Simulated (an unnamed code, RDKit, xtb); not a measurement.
# Isomers of C3H6O3S2, a sample narrowed down

A sample of isomers of C3H6O3S2 is drawn. Aim: find which of them has the lowest free energy at 298.15 K, then its properties. The sample is small against all isomers, and the most stable one of this formula need not be in it.

Plan: many cheap relaxations first (GFN2-xTB), then density-functional screening, relaxation at PBE-D3(BJ)/def2-SVP, vibrations (at GFN2-xTB) and a final energy. The numbers are computed, not measured.

**1. Candidates**

Isomers were taken from a list of plausible structures; this is a sample, not all of them. That gives 13 candidates.

| label | SMILES | spin |
| --- | --- | --- |
| c180 | CSS(=O)(=O)CC=O | singlet |
| c198 | O=S1(=O)CCSCO1 | singlet |
| c260 | O=[S@@]1CC[S@](=O)OC1 | singlet |
| c271 | O=S(=O)(O)[C@@H]1CCS1 | singlet |
| c320 | CC(=S)CS(=O)(=O)O | singlet |
| c436 | C=CSCS(=O)(=O)O | singlet |
| c457 | O=[S@@]1CC[S@@](=O)OC1 | singlet |
| c472 | C=C(SC)S(=O)(=O)O | singlet |
| c487 | O=S1(=O)OCCCS1 | singlet |
| c516 | C[C@@H]1CSS(=O)(=O)O1 | singlet |
| c682 | CS/C=C\S(=O)(=O)O | singlet |
| c748 | C=C([S@](C)=O)[SH](=O)=O | singlet |
| c933 | CS/C=C/S(=O)(=O)O | singlet |

Candidates are built by distance geometry, with a force field where one applies, in up to four conformers (letters a to d).

**2. First filter: tight binding**

All 28 starts are relaxed the same way. One of them, c487a (taken from a list of plausible isomers, embedded by distance geometry and MMFF94), in full:

File start.xyz:

```xyz
14
c487a
C     -0.826544    -0.908147    -2.132658
C     -0.787882     0.532741    -1.899109
C     -1.843188     1.115511    -1.006765
O     -1.852779    -2.238987     1.331158
O      0.429263    -1.418911     0.541127
O     -1.459584    -1.690347    -1.125365
S     -0.996030    -1.376184     0.455692
S     -1.593139     0.613718     0.768245
H      0.161898    -1.407823    -2.346866
H     -1.452189    -1.129712    -3.014233
H      0.234358     0.781385    -1.479037
H     -0.784283     1.048487    -2.897289
H     -1.806464     2.181628    -1.029715
H     -2.830991     0.796359    -1.365017
```

On the command line:

```console
$ xtb start.xyz --gfn 2 --opt
```

Standard output, shortened:

```text
* xtb version 6.7.1
[...]
          :  # basis functions                  50          :
[...]
          :  # electrons                        48          :
[...]
          :  Hamiltonian                  GFN2-xTB          :
[...]
          :  net charge                          0          :
          :  unpaired electrons                  0          :
[...]
   *** convergence criteria satisfied after 12 iterations ***
[...]
   *** GEOMETRY OPTIMIZATION CONVERGED AFTER 13 ITERATIONS ***
[...]
   *** convergence criteria satisfied after 3 iterations ***
[...]
         ::                     SUMMARY                     ::
         :::::::::::::::::::::::::::::::::::::::::::::::::::::
         :: total energy             -28.201829586878 Eh    ::
         :: gradient norm              0.000647014805 Eh/a0 ::
         :: HOMO-LUMO gap              3.657531780851 eV    ::
         ::.................................................::
         :: SCC energy               -28.403391713865 Eh    ::
         :: -> isotropic ES            0.059334283076 Eh    ::
         :: -> anisotropic ES         -0.014541927892 Eh    ::
         :: -> anisotropic XC          0.006387965991 Eh    ::
         :: -> dispersion             -0.013821641765 Eh    ::
         :: repulsion energy           0.201562126987 Eh    ::
         :: add. restraining           0.000000000000 Eh    ::
         :: total charge              -0.000000000000 e     ::
         :::::::::::::::::::::::::::::::::::::::::::::::::::::
[...]
        24        2.0000           -0.4038208             -10.9885 (HOMO)
        25                         -0.2694089              -7.3310 (LUMO)
[...]
     #   Z          covCN         q      C6AA      α(0)
     1   6          3.909     0.074    19.287     6.242
     2   6          3.841    -0.090    22.193     6.702
     3   6          3.803    -0.028    21.075     6.536
     4   8          0.860    -0.562    25.204     6.731
     5   8          0.860    -0.603    26.193     6.862
     6   8          1.708    -0.420    21.215     6.219
     7  16          3.806     1.402    95.860    16.479
     8  16          1.973    -0.230   150.877    20.674
     9   1          0.924     0.066     2.134     2.284
    10   1          0.924     0.076     2.026     2.226
    11   1          0.924     0.078     2.001     2.212
    12   1          0.924     0.072     2.058     2.244
    13   1          0.925     0.091     1.866     2.136
    14   1          0.925     0.074     2.047     2.237
[...]
molecular dipole:
                 x           y           z       tot (Debye)
 q only:       -0.294       1.394      -1.750
   full:       -0.171       0.912      -2.077       5.782
molecular quadrupole (traceless):
[...]
          | TOTAL ENERGY              -28.201829586878 Eh   |
          | GRADIENT NORM               0.000647014805 Eh/α |
          | HOMO-LUMO GAP               3.657531780851 eV   |
           -------------------------------------------------
[...]
```

Hardware: 4 threads of Arm Neoverse V1, shared host.

**3. What the search left**

28 of the 28 relaxations converged; 1 ended on a minimum already found. 27 distinct structures remain, the lowest 22 here:

| label | start | SMILES after | spin | energy (kcal/mol) |
| --- | --- | --- | --- | --- |
| c516b | drawn | C[C@@H]1CSS(=O)(=O)O1 | singlet | 0.0 |
| c516a | drawn | C[C@@H]1CSS(=O)(=O)O1 | singlet | 0.4 |
| c487a | drawn | O=S1(=O)OCCCS1 | singlet | 2.8 |
| c487b | drawn | O=S1(=O)OCCCS1 | singlet | 3.8 |
| c198a | drawn | O=S1(=O)CCSCO1 | singlet | 15.9 |
| c198b | drawn | O=S1(=O)CCSCO1 | singlet | 19.1 |
| c271a | drawn | O=S(=O)(O)[C@@H]1CCS1 | singlet | 28.6 |
| c271b | drawn | O=S(=O)(O)[C@@H]1CCS1 | singlet | 29.1 |
| c320b | drawn | CC(=S)CS(=O)(=O)O | singlet | 30.7 |
| c320a | drawn | CC(=S)CS(=O)(=O)O | singlet | 31.7 |
| c457a | drawn | O=[S@@]1CC[S@@](=O)OC1 | singlet | 34.9 |
| c260a | drawn | O=[S@@]1CC[S@](=O)OC1 | singlet | 37.3 |
| c472b | drawn | C=C(SC)S(=O)(=O)O | singlet | 42.8 |
| c180c | drawn | CSS(=O)(=O)CC=O | singlet | 43.7 |
| c933a | drawn | CS/C=C/S(=O)(=O)O | singlet | 44.1 |
| c180b | drawn | CSS(=O)(=O)CC=O | singlet | 44.4 |
| c933b | drawn | CS/C=C/S(=O)(=O)O | singlet | 44.5 |
| c180a | drawn | CSS(=O)(=O)CC=O | singlet | 44.6 |
| c682a | drawn | CS/C=C\S(=O)(=O)O | singlet | 44.9 |
| c180d | drawn | CSS(=O)(=O)CC=O | singlet | 45.0 |
| c682b | drawn | CS/C=C\S(=O)(=O)O | singlet | 46.5 |
| c436b | drawn | C=CSCS(=O)(=O)O | singlet | 47.4 |

**4. Screening with a density functional**

A choice of the minima (the low ones first, few conformers of a pattern, up to a cap) and the lowest that fell apart get a single point at r2SCAN-D4/def2-SVP on the tight-binding geometry, and one at HF/STO-3G for comparison. The lowest singlets are also tried as triplets at the same geometry (label ending in t). The first, c516b:

File input.yaml:

```yaml
crystal:
  periodic: [false, false, false]
  atoms:
    - symbol: C
      position_ang: [-1.307162, 0.770607, 0.370137]
    - symbol: C
      position_ang: [-0.273173, -0.345969, 0.331860]
    - symbol: C
      position_ang: [0.189311, -0.672213, -1.089245]
    - symbol: O
      position_ang: [-1.774319, -3.628458, 0.112819]
    - symbol: O
      position_ang: [-3.156177, -1.615873, 0.171382]
    - symbol: O
      position_ang: [-0.766866, -1.543684, 0.892303]
    - symbol: S
      position_ang: [-1.154677, -1.593510, -1.894535]
    - symbol: S
      position_ang: [-1.883191, -2.220587, -0.039607]
    - symbol: H
      position_ang: [-2.182240, 0.501661, -0.215260]
    - symbol: H
      position_ang: [-1.626071, 0.936649, 1.396169]
    - symbol: H
      position_ang: [-0.875085, 1.688705, -0.020046]
    - symbol: H
      position_ang: [0.599044, -0.080332, 0.942527]
    - symbol: H
      position_ang: [0.384989, 0.225062, -1.670931]
    - symbol: H
      position_ang: [1.076349, -1.306642, -1.077169]
basis:
  gaussian: {orbitals: def2-SVP}
hamiltonian: {xc: r2scan, dispersion: d4}
scf: {lower_state_search: "off"}
```

On the command line:

```console
$ dft run input.yaml --threads 4 --pin off --max-ram 7830MiB --events-out events.jsonl --progress --plain --runs-dir runs
```

Standard output, shortened:

```text
Warning: RAYON_NUM_THREADS=4 ignored (pool sized by the plan → 4); use --threads N
Functional definition: r2SCAN
  name "r2SCAN"
[...]
1661 factors; their error is unknown
[...]
mean field -30998.39466221 eV, -1139.1699923697 hartree, gradient 9.5e-6 eV, S^2 0.000000; 0 other end points of the search recorded, 0 dependent functions left out
reference -30998.39467065 eV, -1139.1699926798 hartree; 40, 40 occupied and 110, 110 virtual orbitals, 1661 factors
Total energy: -30998.51534711 eV, -1139.1744274579 hartree
Checks for a lower state left out: stability, starts, cluster_reference, orbital_swaps, neighbouring_geometries, increment
```

Wall time 2.3 s (4 threads of Arm Neoverse V1, shared host); peak memory 0.22 GiB.

Relative energies in kcal/mol, each column from its lowest structure that stays in one piece:

| label | SMILES | spin | GFN2-xTB | HF/STO-3G | r2SCAN-D4/def2-SVP |
| --- | --- | --- | --- | --- | --- |
| c198a | O=S1(=O)CCSCO1 | singlet | 15.9 | 6.0 | 0.0 |
| c516b | C[C@@H]1CSS(=O)(=O)O1 | singlet | 0.0 | 0.0 | 1.6 |
| c516a | C[C@@H]1CSS(=O)(=O)O1 | singlet | 0.4 | 0.1 | 1.7 |
| c487a | O=S1(=O)OCCCS1 | singlet | 2.8 | 6.5 | 3.9 |
| c487b | O=S1(=O)OCCCS1 | singlet | 3.8 | 10.2 | 5.3 |
| c198b | O=S1(=O)CCSCO1 | singlet | 19.1 | 9.0 | 6.2 |
| c271a | O=S(=O)(O)[C@@H]1CCS1 | singlet | 28.6 | 29.3 | 9.5 |
| c271b | O=S(=O)(O)[C@@H]1CCS1 | singlet | 29.1 | 27.9 | 11.2 |
| c516bt | C[C@@H]1CSS(=O)(=O)O1 | triplet | – | – | 99.6 |
| c198at | O=S1(=O)CCSCO1 | triplet | – | – | 129.0 |

**5. Relaxing the best candidates**

4 candidates are relaxed at PBE-D3(BJ)/def2-SVP (chosen among the lowest in one piece, one conformer a pattern). The first, c198a:

File input.yaml:

```yaml
crystal:
  periodic: [false, false, false]
  atoms:
    - symbol: C
      position_ang: [-0.664279, -1.464806, -1.387448]
    - symbol: C
      position_ang: [-0.188838, -0.296561, -2.218125]
    - symbol: C
      position_ang: [-2.163315, 1.218433, -1.075705]
    - symbol: O
      position_ang: [-1.830590, -1.826688, 0.987519]
    - symbol: O
      position_ang: [-0.306341, 0.089883, 0.718291]
    - symbol: O
      position_ang: [-2.541877, 0.092996, -0.343295]
    - symbol: S
      position_ang: [-1.290864, -0.794142, 0.176924]
    - symbol: S
      position_ang: [-1.593149, 0.746554, -2.733061]
    - symbol: H
      position_ang: [-1.483967, -2.010625, -1.845870]
    - symbol: H
      position_ang: [0.146683, -2.140366, -1.128314]
    - symbol: H
      position_ang: [0.500235, 0.316546, -1.635153]
    - symbol: H
      position_ang: [0.294833, -0.620348, -3.139992]
    - symbol: H
      position_ang: [-1.354193, 1.746752, -0.561079]
    - symbol: H
      position_ang: [-3.036933, 1.859243, -1.199523]
basis:
  gaussian: {orbitals: def2-SVP}
hamiltonian: {xc: {name: PBE}, dispersion: d3bj}
scf: {lower_state_search: "off"}
relax: {f_tol: 0.006}
```

On the command line:

```console
$ dft run input.yaml --threads 4 --pin off --max-ram 7830MiB --events-out events.jsonl --progress --plain --runs-dir runs
```

Standard output, shortened:

```text
Warning: RAYON_NUM_THREADS=4 ignored (pool sized by the plan → 4); use --threads N
[...]
Functional definition: PBE
  name "PBE"
[...]
1661 factors; their error is unknown
[...]
mean field -30984.99408261 eV, -1138.6775301525 hartree, gradient 6.9e-6 eV, S^2 0.000000; 0 other end points of the search recorded, 0 dependent functions left out
[...]
reference -30984.99411438 eV, -1138.6775313200 hartree; 40, 40 occupied and 110, 110 virtual orbitals, 1661 factors
relax step   1: F+E_penalty+E_count = -30985.46772955 eV  Δ(F+E_penalty+E_count) = +0.000e0 eV  max|allowed force component| = 2.291e0 eV/Å  Δτ_max = 0.0000 Å  (21 SCF iters, accepted)
[...]
relax step   7: F+E_penalty+E_count = -30985.78326347 eV  Δ(F+E_penalty+E_count) = +2.119e-4 eV  max|allowed force component| = 8.058e-2 eV/Å  Δτ_max = 0.0102 Å  (23 SCF iters, rejected (line search))
[...]
Atom 5 at    -2.568712     0.101206    -0.325631 Å, force     0.002350     0.004514    -0.001280 eV/Å
Atom 6 at    -1.285702    -0.832808     0.227143 Å, force     0.001905     0.005263    -0.002503 eV/Å
Atom 7 at    -1.587225     0.796606    -2.772332 Å, force    -0.000620     0.000126    -0.000473 eV/Å
Atom 8 at    -1.466771    -2.031318    -1.811473 Å, force     0.000493     0.000360     0.001732 eV/Å
Atom 9 at     0.195030    -2.104136    -1.087158 Å, force    -0.000563     0.001281    -0.000732 eV/Å
Atom 10 at     0.580891     0.319654    -1.733292 Å, force     0.000880     0.001084    -0.001681 eV/Å
Atom 11 at     0.245899    -0.674423    -3.189941 Å, force    -0.000052    -0.001687     0.000410 eV/Å
Atom 12 at    -1.376331     1.801720    -0.548235 Å, force     0.000470     0.001332    -0.001226 eV/Å
Atom 13 at    -3.061532     1.874968    -1.220110 Å, force     0.000856    -0.000075    -0.000278 eV/Å
Dipole moment:     0.269875     0.075891    -0.635544 e Å
Checks for a lower state left out: stability, starts, cluster_reference, orbital_swaps, neighbouring_geometries, increment
```

Run time: 13 s. Hardware: 4 threads of Arm Neoverse V1, shared host; peak memory 0.21 GiB.

Energy change by step (eV): 0.0000, -0.2391, -0.3049, -0.3117, -0.3145, -0.3157, -0.3155, -0.3159.

After the run. Bond lengths: C1–C2 1.529 Å, C3–O6 1.433 Å, C1–S7 1.817 Å, O4–S7 1.462 Å, O5–S7 1.475 Å, O6–S7 1.680 Å, C2–S8 1.833 Å, C3–S8 1.829 Å, C1–H9 1.107 Å, C1–H10 1.110 Å, C2–H11 1.110 Å, C2–H12 1.108 Å, C3–H13 1.111 Å, C3–H14 1.107 Å. Some angles: C1–C2–S8 112.6°, C2–C1–S7 111.2°, C3–O6–S7 113.7°, O6–C3–S8 112.9°, C1–S7–O4 110.5°, C1–S7–O5 107.9°, C1–S7–O6 99.5°, O4–S7–O5 122.9°, O4–S7–O6 104.8°, O5–S7–O6 108.6°.

**6. The relaxed candidates**

| label | spin | r2SCAN-D4/def2-SVP (kcal/mol) | PBE-D3(BJ)/def2-SVP, relaxed (kcal/mol) | time |
| --- | --- | --- | --- | --- |
| c516b | singlet | 1.6 | 0.0 | 16 s |
| c198a | singlet | 0.0 | 0.7 | 13 s |
| c487a | singlet | 3.9 | 3.4 | 14 s |
| c271a | singlet | 9.5 | 9.4 | 23 s |

c516b: Bond lengths: C1–C2 1.523 Å, C2–C3 1.541 Å, C2–O6 1.444 Å, C3–S7 1.830 Å, O4–S8 1.464 Å, O5–S8 1.470 Å, O6–S8 1.682 Å, S7–S8 2.200 Å, C1–H9 1.107 Å, C1–H10 1.106 Å, C1–H11 1.108 Å, C2–H12 1.111 Å, C3–H13 1.108 Å, C3–H14 1.108 Å. Some angles: C1–C2–C3 115.1°, C1–C2–O6 112.4°, C3–C2–O6 106.8°, C2–C3–S7 108.2°, C2–O6–S8 114.0°, C3–S7–S8 90.8°, O4–S8–O5 121.2°, O4–S8–O6 105.7°, O4–S8–S7 112.9°, O5–S8–O6 110.2°.

c198a: Bond lengths: C1–C2 1.529 Å, C3–O6 1.433 Å, C1–S7 1.817 Å, O4–S7 1.462 Å, O5–S7 1.475 Å, O6–S7 1.680 Å, C2–S8 1.833 Å, C3–S8 1.829 Å, C1–H9 1.107 Å, C1–H10 1.110 Å, C2–H11 1.110 Å, C2–H12 1.108 Å, C3–H13 1.111 Å, C3–H14 1.107 Å. Some angles: C1–C2–S8 112.6°, C2–C1–S7 111.2°, C3–O6–S7 113.7°, O6–C3–S8 112.9°, C1–S7–O4 110.5°, C1–S7–O5 107.9°, C1–S7–O6 99.5°, O4–S7–O5 122.9°, O4–S7–O6 104.8°, O5–S7–O6 108.6°.

c487a: Bond lengths: C1–C2 1.536 Å, C2–C3 1.530 Å, C1–O6 1.450 Å, O4–S7 1.461 Å, O5–S7 1.473 Å, O6–S7 1.662 Å, C3–S8 1.850 Å, S7–S8 2.161 Å, C1–H9 1.109 Å, C1–H10 1.108 Å, C2–H11 1.109 Å, C2–H12 1.110 Å, C3–H13 1.108 Å, C3–H14 1.109 Å. Some angles: C1–C2–C3 112.0°, C2–C1–O6 112.7°, C2–C3–S8 113.6°, C1–O6–S7 115.4°, O4–S7–O5 122.3°, O4–S7–O6 106.2°, O4–S7–S8 108.8°, O5–S7–O6 108.4°, O5–S7–S8 109.6°, O6–S7–S8 98.9°.

c271a: Bond lengths: C1–C2 1.541 Å, C2–C3 1.543 Å, C1–S7 1.841 Å, O4–S7 1.476 Å, O5–S7 1.466 Å, O6–S7 1.656 Å, C1–S8 1.838 Å, C3–S8 1.865 Å, O6–H9 0.985 Å, C1–H10 1.107 Å, C2–H11 1.107 Å, C2–H12 1.109 Å, C3–H13 1.106 Å, C3–H14 1.106 Å. Some angles: C1–C2–C3 95.7°, C2–C1–S7 111.3°, C2–C1–S8 92.2°, S7–C1–S8 111.1°, C2–C3–S8 91.1°, C1–S7–O4 108.3°, C1–S7–O5 109.1°, C1–S7–O6 100.3°, O4–S7–O5 122.3°, O4–S7–O6 108.8°.

**7. Are they minima? Harmonic frequencies**

The lowest few in one piece go on as finalists. In this search the thermal terms come from GFN2-xTB at its own nearest minimum. The first, c516b:

File start.xyz:

```xyz
14
c516b
C     -1.280793     0.846775     0.377023
C     -0.292434    -0.309996     0.312664
C      0.180930    -0.688608    -1.103679
O     -1.651712    -3.752584     0.143333
O     -3.281417    -1.784304     0.188756
O     -0.813047    -1.514262     0.915659
S     -1.192957    -1.546034    -1.956405
S     -1.934731    -2.327590    -0.038422
H     -2.156698     0.661435    -0.273329
H     -1.639712     0.974664     1.415717
H     -0.789165     1.786574     0.055950
H      0.606662    -0.089325     0.926275
H      0.431307     0.213775    -1.696498
H      1.064499    -1.355105    -1.056638
```

On the command line:

```console
$ xtb start.xyz --gfn 2 --ohess tight
```

Standard output, shortened:

```text
* xtb version 6.7.1
[...]
          :  # basis functions                  50          :
[...]
          :  # electrons                        48          :
[...]
          :  Hamiltonian                  GFN2-xTB          :
[...]
          :  net charge                          0          :
          :  unpaired electrons                  0          :
[...]
   *** convergence criteria satisfied after 12 iterations ***
[...]
   *** GEOMETRY OPTIMIZATION CONVERGED AFTER 12 ITERATIONS ***
[...]
   *** convergence criteria satisfied after 3 iterations ***
[...]
         ::                     SUMMARY                     ::
         :::::::::::::::::::::::::::::::::::::::::::::::::::::
         :: total energy             -28.206341294242 Eh    ::
         :: gradient norm              0.000165532140 Eh/a0 ::
         :: HOMO-LUMO gap              3.623226482196 eV    ::
         ::.................................................::
         :: SCC energy               -28.410305273732 Eh    ::
         :: -> isotropic ES            0.060283129434 Eh    ::
         :: -> anisotropic ES         -0.012345224047 Eh    ::
         :: -> anisotropic XC          0.006838179192 Eh    ::
         :: -> dispersion             -0.013729137547 Eh    ::
         :: repulsion energy           0.203963979490 Eh    ::
         :: add. restraining           0.000000000000 Eh    ::
         :: total charge              -0.000000000000 e     ::
         :::::::::::::::::::::::::::::::::::::::::::::::::::::
[...]
        24        2.0000           -0.4086767             -11.1207 (HOMO)
        25                         -0.2755256              -7.4974 (LUMO)
[...]
molecular dipole:
                 x           y           z       tot (Debye)
 q only:        1.431       1.695      -0.414
   full:        1.540       1.616       0.163       5.689
molecular quadrupole (traceless):
[...]
          | TOTAL ENERGY              -28.206341294243 Eh   |
          | TOTAL ENTHALPY            -28.099859721248 Eh   |
          | TOTAL FREE ENERGY         -28.142265855510 Eh   |
          | GRADIENT NORM               0.000165627910 Eh/α |
[...]
```

Hardware: 4 threads of Arm Neoverse V1, shared host.

**8. Thermal terms of the finalists**

As xtb prints them, at 298.15 K, with its own treatment of low modes:

| label | SMILES | spin | lowest mode (cm⁻¹) | zero-point (kcal/mol) | G − E (kcal/mol) |
| --- | --- | --- | --- | --- | --- |
| c516b | C[C@@H]1CSS(=O)(=O)O1 | singlet | 74 | 61.0 | 40.2 |
| c198a | O=S1(=O)CCSCO1 | singlet | 116 | 60.6 | 40.2 |
| c487a | O=S1(=O)OCCCS1 | singlet | 94 | 61.6 | 41.2 |
| c271a | O=S(=O)(O)[C@@H]1CCS1 | singlet | 50 | 59.6 | 38.2 |

**9. Last filter: a higher level**

Single points at CCSD(T)/def2-SVP + MP2/def2-TZVPP - MP2/def2-SVP on the refined geometries decide the order.

c516b, CCSD(T)/def2-SVP:

File input.yaml:

```yaml
crystal:
  periodic: [false, false, false]
  atoms:
    - {symbol: C, position_ang: [-1.280793, 0.846775, 0.377023]}
    - {symbol: C, position_ang: [-0.292434, -0.309996, 0.312664]}
    - {symbol: C, position_ang: [0.180930, -0.688608, -1.103679]}
    - {symbol: O, position_ang: [-1.651712, -3.752584, 0.143333]}
    - {symbol: O, position_ang: [-3.281417, -1.784304, 0.188756]}
    - {symbol: O, position_ang: [-0.813047, -1.514262, 0.915659]}
    - {symbol: S, position_ang: [-1.192957, -1.546034, -1.956405]}
    - {symbol: S, position_ang: [-1.934731, -2.327590, -0.038422]}
    - {symbol: H, position_ang: [-2.156698, 0.661435, -0.273329]}
    - {symbol: H, position_ang: [-1.639712, 0.974664, 1.415717]}
    - {symbol: H, position_ang: [-0.789165, 1.786574, 0.055950]}
    - {symbol: H, position_ang: [0.606662, -0.089325, 0.926275]}
    - {symbol: H, position_ang: [0.431307, 0.213775, -1.696498]}
    - {symbol: H, position_ang: [1.064499, -1.355105, -1.056638]}
basis:
  gaussian: {orbitals: def2-SVP}
magnetization: {spin_polarized: false, initial_magnetization: 0}
correlation: {method: ccsd_t, frozen_orbitals: {S: 5, O: 1, H: 0, C: 1}}
```

On the command line:

```console
$ dft run input.yaml --threads 4 --pin off --max-ram 7830MiB --events-out events.jsonl --progress --plain --runs-dir runs
```

Standard output, shortened:

```text
Warning: RAYON_NUM_THREADS=4 ignored (pool sized by the plan → 4); use --threads N
Functional definition: HF
  name "HF"
[...]
1451 factors; integrals over basis functions are off by at most 1.2e-3 eV
[...]
mean field -30914.72994097 eV, -1136.0953705742 hartree, gradient 1.7e-6 eV, S^2 0.000000; 0 other end points of the search recorded, 0 dependent functions left out
16 core orbitals not correlated: weight in the atoms' cores, before any rotation towards them, 1.000 or more for the frozen orbitals, at most 0.000 for the correlated occupied ones
reference -30914.72994097 eV, -1136.0953705742 hartree; 24, 24 occupied and 110, 110 virtual orbitals, 1451 factors
second order -34.32743836 eV of doubles, -0.00000000 eV of singles
cycle   1  -34.19870752 eV  change    1.3e-1 eV  update   1.7e-1
[...]
cycle  10  -35.50998863 eV  change   -2.8e-5 eV  update   2.9e-5
perturbative correction -1.30445768 eV, -0.0479379356 hartree
Total energy: -30951.54438728 eV, -1137.4482765223 hartree
```

Run time: 42 s. Hardware: 4 threads of Arm Neoverse V1, shared host; peak memory 1.4 GiB.

(Part 1 of 2 ends here.)
